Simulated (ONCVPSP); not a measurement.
# Technetium: generating and testing an ONCV potential

Do these settings give a usable potential? It is generated, then checked for transferability, scattering, ghosts and hardness.

Program: ONCVPSP 4.0.1. Reference atom: PBE, scalar-relativistic, spherical and spin-unpolarised. All values are calculated.

## 1. Settings

Typed settings, in words:

| Property | Result |
| --- | --- |
| element | technetium (Tc, Z = 43) |
| type | optimised norm-conserving Vanderbilt (ONCV) |
| frozen core | [Ar] 3d10 |
| valence charge | 15 |
| reference configuration | 4s2 4p6 4d5 5s2 |
| partial waves | 4s+5s: rc 1.85 bohr, ncon 4, nbas 8, qcut 7.2 1/bohr, 2 projectors; 4p: rc 1.25 bohr, ncon 4, nbas 7, qcut 6.7 1/bohr, 2 projectors, debl 1 Ha; 4d: rc 1.40 bohr, ncon 4, nbas 9, qcut 6.8 1/bohr, 2 projectors, debl 0.3 Ha |
| local potential | polynomial inside 1.10 bohr (lpopt 4, dvloc0 0 Ha) |
| core correction | polynomial model core, fcfact 0.35 |

The outer shells as boxes (Hund's rule for the drawing; the calculation is spin-unpolarised):

```
[Ar] core
3d [↑↓][↑↓][↑↓][↑↓][↑↓]
4s [↑↓]
4p [↑↓][↑↓][↑↓]
4d [↑ ][↑ ][↑ ][↑ ][↑ ]
5s [↑↓]
```

## 2. The generation run

Tc.dat

```
# ATOM AND REFERENCE CONFIGURATION
# atsym  z   nc   nv     iexc    psfile
  Tc 43.00    6    4        4      upf
#
#   n    l    f
    1    0    2.00
    2    0    2.00
    2    1    6.00
    3    0    2.00
    3    1    6.00
    3    2   10.00
    4    0    2.00
    4    1    6.00
    4    2    5.00
    5    0    2.00
#
# PSEUDOPOTENTIAL AND OPTIMIZATION
# lmax
    2
#
#   l,   rc,      ep,       ncon, nbas, qcut
    0    1.85    0.00    4    8    7.20
    1    1.25    0.00    4    7    6.70
    2    1.40    0.00    4    9    6.80
#
# LOCAL POTENTIAL
# lloc, lpopt,  rc(5),   dvloc0
    4    4    1.10    0.00
#
# VANDERBILT-KLEINMAN-BYLANDER PROJECTORs
# l, nproj, debl
    0    2    2.00
    1    2    1.00
    2    2    0.30
#
# MODEL CORE CHARGE
# icmod, fcfact, rcfact
    1    0.35    0.00
#
# LOG DERIVATIVE ANALYSIS
# epsh1, epsh2, depsh
   -4.00    5.00    0.02
#
# OUTPUT GRID
# rlmax, drl
    6.00    0.01
#
# TEST CONFIGURATIONS
# ncnf
    4
# nvcnf
#   n    l    f
    4
    4    0    2.00
    4    1    6.00
    4    2    5.00
    5    0    1.00
#
    4
    4    0    2.00
    4    1    6.00
    4    2    5.00
    5    0    0.00
#
    4
    4    0    2.00
    4    1    6.00
    4    2    4.00
    5    0    0.00
#
    4
    4    0    1.00
    4    1    6.00
    4    2    5.00
    5    0    2.00
#
```

On the command line:

```bash
$ oncvpsp.x < Tc.dat > Tc.out
```

What the program wrote to Tc.out (without the consistency checks and plot data):

```text
ONCVPSP  (Optimized Norm-Conservinng Vanderbilt PSeudopotential)
scalar-relativistic version 4.0.1

#   n    l    f        energy (Ha)
    1    0    2.00    -7.6691233E+02
    2    0    2.00    -1.0941704E+02
    2    1    6.00    -9.7925166E+01
    3    0    2.00    -1.9059584E+01
    3    1    6.00    -1.5287085E+01
    3    2   10.00    -9.1830968E+00
    4    0    2.00    -2.6966468E+00
    4    1    6.00    -1.6663199E+00
    4    2    5.00    -2.4482824E-01
    5    0    2.00    -1.8533585E-01

Reference configufation results
  iterations    26
  all-electron total energy (Ha)   -4.28559224D+03

Begin loop to  construct optimized pseudo wave functions
and semi-local pseudopoentials for all angular momenta

Calculating optimized projector #   1

 for l=   0

    Fraction of norm inside rc  0.970913
    Optimizing pswf for qcut=   7.21 a_B^-1,  ecut=  26.00 Ha
    Residual kinetic energy error=  3.87D-07 Ha

    Energy error per electron        Cutoff
         Ha          eV             Ha
         0.01000     0.27211       11.61
         0.00100     0.02721       16.50
         0.00010     0.00272       19.98
         0.00001     0.00027       22.63

Calculating optimized projector #   2

 for l=   0

    Fraction of norm inside rc  0.079189
    Optimizing pswf for qcut=   7.21 a_B^-1,  ecut=  26.00 Ha
    Residual kinetic energy error=  9.17D-07 Ha

    Energy error per electron        Cutoff
         Ha          eV             Ha
         0.01000     0.27211        5.65
         0.00100     0.02721       15.36
         0.00010     0.00272       19.69
         0.00001     0.00027       22.96

WARNING wellstate: negative energy specified for n= 5 l=  1
WARNING scattering state with energy  0.25000000
WARNING will be used for the first projector

   Wellstate for l =  1  n =  5
     eigenvalue =   0.2500
     asymptotic potential =   0.7500
     half-point radius =  3.6272

Calculating optimized projector #   1

 for l=   1

    Fraction of norm inside rc  0.620234
    Optimizing pswf for qcut=   6.69 a_B^-1,  ecut=  22.37 Ha
    Residual kinetic energy error=  4.70D-03 Ha

    Energy error per electron        Cutoff
         Ha          eV             Ha
         0.01000     0.27211       18.06
         0.00100     0.02721       68.00
         0.00010     0.00272       92.38
         0.00001     0.00027      121.55

Calculating optimized projector #   2

 for l=   1

    Fraction of norm inside rc  0.069900
    Optimizing pswf for qcut=   6.69 a_B^-1,  ecut=  22.37 Ha
    Residual kinetic energy error=  1.23D-03 Ha

    Energy error per electron        Cutoff
         Ha          eV             Ha
         0.01000     0.27211        9.02
         0.00100     0.02721       23.20
         0.00010     0.00272       50.25
         0.00001     0.00027      115.28

   Wellstate for l =  2  n =  5
     eigenvalue =   0.0552
     asymptotic potential =   0.5552
     half-point radius = 24.8613

Calculating optimized projector #   1

 for l=   2

    Fraction of norm inside rc  0.403771
    Optimizing pswf for qcut=   6.81 a_B^-1,  ecut=  23.16 Ha
    Residual kinetic energy error=  5.33D-04 Ha

    Energy error per electron        Cutoff
         Ha          eV             Ha
         0.01000     0.27211       16.59
         0.00100     0.02721       21.84
         0.00010     0.00272       54.28
         0.00001     0.00027      148.21

Calculating optimized projector #   2

 for l=   2

    Fraction of norm inside rc  0.009828
    Optimizing pswf for qcut=   6.81 a_B^-1,  ecut=  23.16 Ha
    Residual kinetic energy error=  1.56D-05 Ha

    Energy error per electron        Cutoff
         Ha          eV             Ha
         0.01000     0.27211        7.04
         0.00100     0.02721       13.53
         0.00010     0.00272       19.23
         0.00001     0.00027       24.15

Construct Vanderbilt / Kleinmman-Bylander projectors

B matrix Hermiticity error, ll=   0
   1   2    2.4298E-04

  Orthonormal projector coefficients  8.6571E+00  1.8562E+00

B matrix Hermiticity error, ll=   1
   1   2    2.3155E-04

  Orthonormal projector coefficients  8.0962E+00  2.7306E+00

B matrix Hermiticity error, ll=   2
   1   2    7.0346E-06

  Orthonormal projector coefficients  3.4705E+01  1.3467E+00

Model core correction analysis
  based on d2Exc/dn_idn_j

d2excae - all-electron derivatives

   -3.471796D-02   -3.078404D-02   -1.691988D-02   -1.507523D-03
   -3.084681D-02   -2.877776D-02   -1.752364D-02   -1.205612D-03
   -1.731274D-02   -1.800921D-02   -1.381473D-02   -7.298479D-04
   -1.873577D-03   -1.780493D-03   -1.497659D-03   -2.551610D-04

d2excps - pseudofunction derivatives with no core correction

   -4.511320D-02   -3.317899D-02   -1.740015D-02   -2.596722D-03
   -3.324261D-02   -3.132191D-02   -1.875774D-02   -1.445068D-03
   -1.779317D-02   -1.924362D-02   -1.437633D-02   -7.996983D-04
   -2.963885D-03   -2.020302D-03   -1.568036D-03   -3.469223D-04

rms 2nd derivative error    2.875990E-03

Polynomial model core charge

d2excps - pseudofunction derivatives with core correction

   -2.972935D-02   -2.807302D-02   -1.610790D-02   -1.240034D-03
   -2.813547D-02   -2.902963D-02   -1.821352D-02   -9.788982D-04
   -1.650053D-02   -1.869905D-02   -1.430220D-02   -6.684561D-04
   -1.606014D-03   -1.553723D-03   -1.436285D-03   -2.299137D-04

rms 2nd derivative error    1.628135E-03

Pseudoatom total energy  -81.055106

Diagnostic tests using Vanderbilt-Kleinman-Bylander pseudopotentials
  1 or more projectors used as specified by nproj input data

   l    rcore       rmatch      e in        delta e   norm test  slope test

   0   1.8589039   1.9153442  -2.6966468   0.0000022   1.0001654   1.0001504
   0   1.8589039   1.9153442  -0.1853358   0.0000022   1.0000270   1.0000211

   1   1.2525360   1.2905657  -1.6663199  -0.0000225   1.0001403   1.0001765
   1   1.2525360   1.2905657   0.2500000   0.0000018   1.0003542   1.0003542

   2   1.4033042   1.4459116  -0.2448282   0.0000093   1.0000800   1.0001106
   2   1.4033042   1.4459116   0.0551718   0.0000156   1.0001841   1.0001841

 Testing for bound ghosts
   n   l    E NL Schr. Eq   E Basis Diag.   E Cutoff

   1   0       -2.696645       -2.696643     76.68
   2   0       -0.185334       -0.151177     76.68

   2   1       -1.666342       -1.665627    141.52

   3   2       -0.244819       -0.229457    224.59

 Testing for highly-localized positive-energy ghosts
       l    <radius>/rc     E Basis Diag.   E Cutoff

       2        0.915834      192.817743    224.59  WARNING - GHOST(+)

Test configuration 0

   n   l     f        eae           eps        diff
   1   0  2.0000 -766.91233092
   2   0  2.0000 -109.41704346
   2   1  6.0000  -97.92516606
   3   0  2.0000  -19.05958363
   3   1  6.0000  -15.28708537
   3   2 10.0000   -9.18309683
   4   0  2.0000   -2.69664682   -2.69664462    2.20D-06
   4   1  6.0000   -1.66631993   -1.66634243   -2.25D-05
   4   2  5.0000   -0.24482824   -0.24481893    9.32D-06
   5   0  2.0000   -0.18533585   -0.18533367    2.18D-06

    Total energies and differences
      AE_ref= -4.28559224D+03  AE_tst= -4.28559224D+03  dif=  0.00D+00
      PS_ref= -8.10551063D+01  PS_tst= -8.10551063D+01  dif=  8.53D-14
      PSP excitation error= -8.53D-14

Test configuration 1

   n   l     f        eae           eps        diff
   1   0  2.0000 -767.19161285
   2   0  2.0000 -109.69318972
   2   1  6.0000  -98.20150579
   3   0  2.0000  -19.33634392
   3   1  6.0000  -15.56382946
   3   2 10.0000   -9.45961730
   4   0  2.0000   -2.97466468   -2.97557071   -9.06D-04
   4   1  6.0000   -1.94488147   -1.94517491   -2.93D-04
   4   2  5.0000   -0.51802035   -0.51795814    6.22D-05
   5   0  1.0000   -0.41872512   -0.41880201   -7.69D-05

    Total energies and differences
      AE_ref= -4.28559224D+03  AE_tst= -4.28529260D+03  dif=  3.00D-01
      PS_ref= -8.10551063D+01  PS_tst= -8.07553892D+01  dif=  3.00D-01
      PSP excitation error= -8.03D-05

Test configuration 2

   n   l     f        eae           eps        diff
   1   0  2.0000 -767.51429117
   2   0  2.0000 -110.01148598
   2   1  6.0000  -98.52007374
   3   0  2.0000  -19.65507038
   3   1  6.0000  -15.88252776
   3   2 10.0000   -9.77804144
   4   0  2.0000   -3.29325710   -3.29568151   -2.42D-03
   4   1  6.0000   -2.26334951   -2.26412621   -7.77D-04
   4   2  5.0000   -0.82690781   -0.82683634    7.15D-05

    Total energies and differences
      AE_ref= -4.28559224D+03  AE_tst= -4.28474682D+03  dif=  8.45D-01
      PS_ref= -8.10551063D+01  PS_tst= -8.02093487D+01  dif=  8.46D-01
      PSP excitation error= -3.36D-04

Test configuration 3

   n   l     f        eae           eps        diff
   1   0  2.0000 -768.05351894
   2   0  2.0000 -110.55727336
   2   1  6.0000  -99.06547522
   3   0  2.0000  -20.19494501
   3   1  6.0000  -16.42237941
   3   2 10.0000  -10.31877144
   4   0  2.0000   -3.80983525   -3.81214991   -2.31D-03
   4   1  6.0000   -2.77012434   -2.77048633   -3.62D-04
   4   2  4.0000   -1.29188068   -1.29169076    1.90D-04

    Total energies and differences
      AE_ref= -4.28559224D+03  AE_tst= -4.28369190D+03  dif=  1.90D+00
      PS_ref= -8.10551063D+01  PS_tst= -7.91544919D+01  dif=  1.90D+00
      PSP excitation error= -2.78D-04

Test configuration 4

   n   l     f        eae           eps        diff
   1   0  2.0000 -767.52786613
   2   0  2.0000 -110.00471771
   2   1  6.0000  -98.51467337
   3   0  2.0000  -19.63934958
   3   1  6.0000  -15.86654215
   3   2 10.0000   -9.76157734
   4   0  1.0000   -3.19568255   -3.21586957   -2.02D-02
   4   1  6.0000   -2.14893867   -2.15412996   -5.19D-03
   4   2  5.0000   -0.66781418   -0.66712382    6.90D-04
   5   0  2.0000   -0.47236019   -0.47348607   -1.13D-03

    Total energies and differences
      AE_ref= -4.28559224D+03  AE_tst= -4.28265432D+03  dif=  2.94D+00
      PS_ref= -8.10551063D+01  PS_tst= -7.81065391D+01  dif=  2.95D+00
      PSP excitation error= -1.06D-02
```

Wall time 6.5 s (1 thread, shared host).

The projector energies used in the p channel were -1.666, 0.250 Ha; the program set a typed value aside.

Partial waves on a coarse radial grid (AE all-electron, PS pseudo):

```
r (bohr)    4d AE   4d PS    4s AE   4s PS
   0.093  -0.1310  0.0021   0.3911  0.1314
   0.185  -0.3361  0.0159  -0.0816  0.2622
   0.278  -0.3787  0.0499  -0.5774  0.3952
   0.370  -0.2723  0.1078  -0.5319  0.5258
   0.463  -0.0887  0.1916  -0.1597  0.6531
   0.555   0.1118  0.2941   0.2809  0.7689
   0.648   0.3008  0.4068   0.6606  0.8696
   0.740   0.4595  0.5165   0.9235  0.9468
   0.833   0.5868  0.6174   1.0753  0.9974
   0.925   0.6801  0.6996   1.1315  1.0177
   1.018   0.7447  0.7584   1.1178  1.0078
   1.110   0.7836  0.7915   1.0581  0.9707
   1.203   0.8026  0.8052   0.9701  0.9102
   1.295   0.8057  0.8059   0.8700  0.8339
   1.388   0.7969  0.7968   0.7657  0.7469
   1.480   0.7795  0.7794   0.6657  0.6574
   1.573   0.7558  0.7557   0.5715  0.5687
   1.665   0.7281  0.7281   0.4873  0.4866
   1.758   0.6976  0.6976   0.4118  0.4117
   1.850   0.6660  0.6659   0.3466  0.3466
   1.943   0.6334  0.6334   0.2899  0.2898
   2.035   0.6012  0.6012   0.2419  0.2418
   2.128   0.5692  0.5692   0.2008  0.2007
   2.220   0.5383  0.5383   0.1665  0.1665
   2.313   0.5082  0.5081   0.1375  0.1375
   2.405   0.4795  0.4794   0.1135  0.1135
```

Densities times 4π (e/bohr³); a dash where the program caps the true core:

```
r (bohr)  pseudo valence  true core  model core
   0.093           4.547          –         160
   0.278           6.413          –       140.6
   0.463           9.738      159.7        83.1
   0.648           12.47      28.82       26.15
   0.833           13.18      4.276       4.276
   1.018            11.1     0.6232      0.6232
   1.203           7.426    0.09268     0.09268
   1.388           4.452    0.01421     0.01421
   1.573           2.594   0.002242    0.002242
   1.758           1.539  0.0003651   0.0003651
   1.943          0.9564  6.095e-05   6.095e-05
   2.128          0.6276  1.038e-05   1.038e-05
   2.313          0.4334  1.793e-06   1.793e-06
```

## 3. The configuration tests of the same run

The tests as a table, with energies relative to 4s2 4p6 4d5 5s2.

| valence configuration | charge | ΔE all-electron (eV) | error AE − PS (meV) |
| --- | --- | --- | --- |
| 4s2 4p6 4d5 5s1 | +1 | 8.154 | -2.2 |
| 4s2 4p6 4d5 5s0 | +2 | 23.005 | -9.1 |
| 4s2 4p6 4d4 5s0 | +3 | 51.711 | -7.6 |
| 4s1 4p6 4d5 5s2 | +1 | 79.946 | -288 |

## 4. Logarithmic derivatives

Taken from the files of the generation run. The phase is arctan(r·R′/R) of the radial function R, unwrapped, with energies in Ha. A pole is an energy at which the radial function vanishes at the test radius. The pseudo phase is shifted by a multiple of π to meet the all-electron one at the reference energy. Levels narrower than the energy grid can be missing from the poles. The last column is the largest difference on the grid between −0.5 and +0.5 Ha.

| channel | radius (bohr) | reference (Ha) | poles AE | poles PS | window around the reference with phases within 0.05 rad (Ha) | largest difference near zero (rad) |
| --- | --- | --- | --- | --- | --- | --- |
| s | 1.88 | -0.19 | -2.47, 4.51 | -2.47, 4.32 | the whole range | 0.000 |
| p | 1.27 | -1.67 | 1.51 | 1.51 | the whole range | 0.000 |
| d | 1.42 | -0.24 | 2.43 | 2.43 | the whole range | 0.000 |

Phases (rad) along the scan:

```
E (Ha)    s AE    s PS    d AE    d PS
 -3.98   1.219   1.219   1.174   1.173
 -3.50   1.080   1.080   1.124   1.123
 -3.02   0.082   0.082   1.053   1.053
 -2.54  -1.526  -1.526   0.949   0.948
 -2.06  -1.725  -1.725   0.779   0.779
 -1.58  -1.828  -1.828   0.482   0.482
 -1.10  -1.930  -1.930  -0.022  -0.022
 -0.62  -2.075  -2.075  -0.599  -0.599
 -0.14  -2.343  -2.343  -0.990  -0.990
  0.34  -2.927  -2.927  -1.211  -1.211
  0.82  -3.733  -3.735  -1.345  -1.345
  1.30  -4.183  -4.184  -1.435  -1.435
  1.78  -4.389  -4.391  -1.501  -1.501
  2.26  -4.500  -4.503  -1.554  -1.554
  2.74  -4.571  -4.575  -1.600  -1.600
  3.22  -4.621  -4.626  -1.643  -1.643
  3.70  -4.660  -4.667  -1.686  -1.687
  4.18  -4.692  -4.702  -1.733  -1.736
  4.66  -4.721  -4.737  -1.788  -1.794
```

## 5. Convergence and ghost test

Read off the output, the cutoffs (Ha) at which the residual kinetic energy of the hardest occupied pseudo-wave falls to 1 and 0.1 mHa per electron: 68 Ha and 92 Ha.

The program's own ghost test: no bound ghost flagged; GHOST(+) flagged for d at 5246.8 eV.

Cutoff (Ha) at which the first wave of each channel reaches a given error (Ha per electron):

```
  error     s      p      d
1.0e-02  11.6   18.1   16.6
3.2e-03  14.3   25.4   19.2
1.0e-03  16.5   68.0   21.8
3.2e-04  18.4   83.9   24.7
1.0e-04  20.0   92.4   54.3
3.2e-05  21.5   99.5  128.2
1.0e-05  22.6  121.6  148.2
```

## 6. Summary of results

```
                                                quantity                                                         value
  cutoffs for 1 and 0.1 mHa per electron, occupied waves                                               68 Ha and 92 Ha
                                            bound ghosts                                                    none found
                                          GHOST(+) flags  none at low energy (1 near or above the test basis's cutoff)
                            largest test error (AE − PS)                                 -288 meV, for 4s1 4p6 4d5 5s2
largest phase difference near zero energy, channels read                                                     0.000 rad
 rms error of d²Exc/dn², without and with the model core                                             2.88 and 1.63 mHa
                 projector energies reset by the program                                           p: -1.666, 0.250 Ha
```

The worst unpolarised test, 4s1 4p6 4d5 5s2, is off by 288 meV on 79.9 eV; by total energies transferability rates as poor. That test lies far up in energy; among those under 40 eV, nearer to bonding, the largest error is 9.1 meV. By its cutoff, 68 Ha for the looser tolerance, it is very hard. At the looser tolerance the 4p wave is the slowest; 4d needs 22 Ha. It is free of bound ghosts as far as tested. Near zero energy the phases of the channels with partial waves agree within 0.001 rad. All of this concerns the isolated atom, not yet a solid.
